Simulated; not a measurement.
# BH6OPSi: rigid scan of one bond length in Python

How does the energy of BH6OPSi change as one bond is stretched? Wanted for BH6OPSi: a rigid scan of one bond length. SMILES: BP[SiH2]O.

Program: an electronic-structure code, driven from Python. Level of theory: PBE0/6-31G*. These are calculated values, not measurements.

**1. The structure**

Bond lengths: B1–P2 1.929 Å, P2–Si3 2.210 Å, Si3–O4 1.717 Å, B1–H5 1.181 Å, B1–H6 1.181 Å, P2–H7 1.453 Å, Si3–H8 1.471 Å, Si3–H9 1.470 Å, O4–H10 0.990 Å. Angles: B1–P2–Si3 94.2°, B1–P2–H7 94.5°, Si3–P2–H7 94.6°, P2–B1–H5 120.0°, P2–B1–H6 120.0°, H5–B1–H6 119.9°, P2–Si3–O4 109.9°, P2–Si3–H8 109.3°, P2–Si3–H9 109.4°, O4–Si3–H8 109.4°, O4–Si3–H9 109.5°, H8–Si3–H9 109.3°, Si3–O4–H10 104.6°.

The script holds or builds the structure itself.

**2. The code**

run_scan.py

```python
import dft as az
import numpy as np

geometry = (
    az.Crystal.molecule()
    .atom("B", (1.8143, 0.3077, 0.0259))
    .atom("P", (0.703, -1.0174, -0.829))
    .atom("Si", (-1.1637, 0.1304, -0.5436))
    .atom("O", (-1.3239, 0.5864, 1.1037))
    .atom("H", (2.0437, 1.3283, -0.5226))
    .atom("H", (2.2267, 0.1191, 1.1164))
    .atom("H", (0.5336, -1.8163, 0.3724))
    .atom("H", (-2.311, -0.7031, -0.9328))
    .atom("H", (-1.1295, 1.3356, -1.3852))
    .atom("H", (-1.3932, -0.2707, 1.5949))
)

symbols = [site.symbol for site in geometry.cartesian_sites]
start = np.array([site.position_ang for site in geometry.cartesian_sites])
axis = (start[7] - start[2]) / np.linalg.norm(start[7] - start[2])
moving = [7]
lengths, energies = [1.294, 1.353, 1.412, 1.471, 1.529, 1.588, 1.647, 1.735], []
for length in lengths:
    xyz = start.copy()
    xyz[moving] += (length - np.linalg.norm(start[7] - start[2])) * axis
    point = az.Crystal.molecule()
    for symbol, place in zip(symbols, xyz):
        point = point.atom(symbol, place.tolist())
    calc = point.calculation().basis(gaussian="6-31G*").functional("pbe0")
    r = calc.run().report
    energies.append(r["free_energy_ev"])
    print(f"r = {length:6.3f} A  E = {energies[-1]:.5f} eV  <S^2> = {abs(r['mean_field']['state']['spin_squared']):.3f}")

fit = np.polynomial.Polynomial.fit(lengths, np.array(energies) - min(energies), 4).convert()
roots = [r.real for r in fit.deriv().roots() if abs(r.imag) < 1e-9 and fit.deriv(2)(r.real) > 0]
r_e = min(roots, key=lambda r: abs(r - lengths[int(np.argmin(energies))]))
print(f"minimum of the fit at {r_e:.4f} A, force constant {fit.deriv(2)(r_e):.2f} eV/A^2")
```

**3. Running it**

Command:

```bash
$ python run_scan.py
```

The log of the run:

```text
r =  1.294 A  E = -19976.08958 eV  <S^2> = 0.000
r =  1.353 A  E = -19976.35455 eV  <S^2> = 0.000
r =  1.412 A  E = -19976.50451 eV  <S^2> = 0.000
r =  1.471 A  E = -19976.56493 eV  <S^2> = 0.000
r =  1.529 A  E = -19976.55668 eV  <S^2> = 0.000
r =  1.588 A  E = -19976.49537 eV  <S^2> = 0.000
r =  1.647 A  E = -19976.39349 eV  <S^2> = 0.000
r =  1.735 A  E = -19976.18774 eV  <S^2> = 0.000
minimum of the fit at 1.4910 A, force constant 18.17 eV/A^2
```

It took 20 s on 1 thread of Arm Neoverse V2, shared host; peak memory 0.22 GiB.

**4. Run by run**

The 8 runs, in the order started:

```tsv
run	distance (Å)	energy from run 4 (eV)	SCF cycles	CPU time (s)
1	1.29	0.4754	18	2.4
2	1.35	0.2104	18	2.4
3	1.41	0.0604	18	2.4
4	1.47	0.0000	18	2.4
5	1.53	0.0082	18	2.4
6	1.59	0.0696	18	2.4
7	1.65	0.1714	18	2.4
8	1.74	0.3772	18	2.4
```

**5. Outcome**

```
                        quantity     value
bond length at the fit's minimum  1.4910 Å
                   runs compared         8
                 range of energy  0.475 eV
      lowest point, distance (Å)      1.47
```

**Reading.** The curve has its lowest point inside the range, at 1.47. The ends stand 0.475 and 0.377 eV above it. Caveats:
- The rest of the molecule is held rigid at a force-field or estimated start geometry, and the basis set is modest; single-reference methods fail as a bond breaks.
- The orbitals are restricted, so S² is zero by construction.
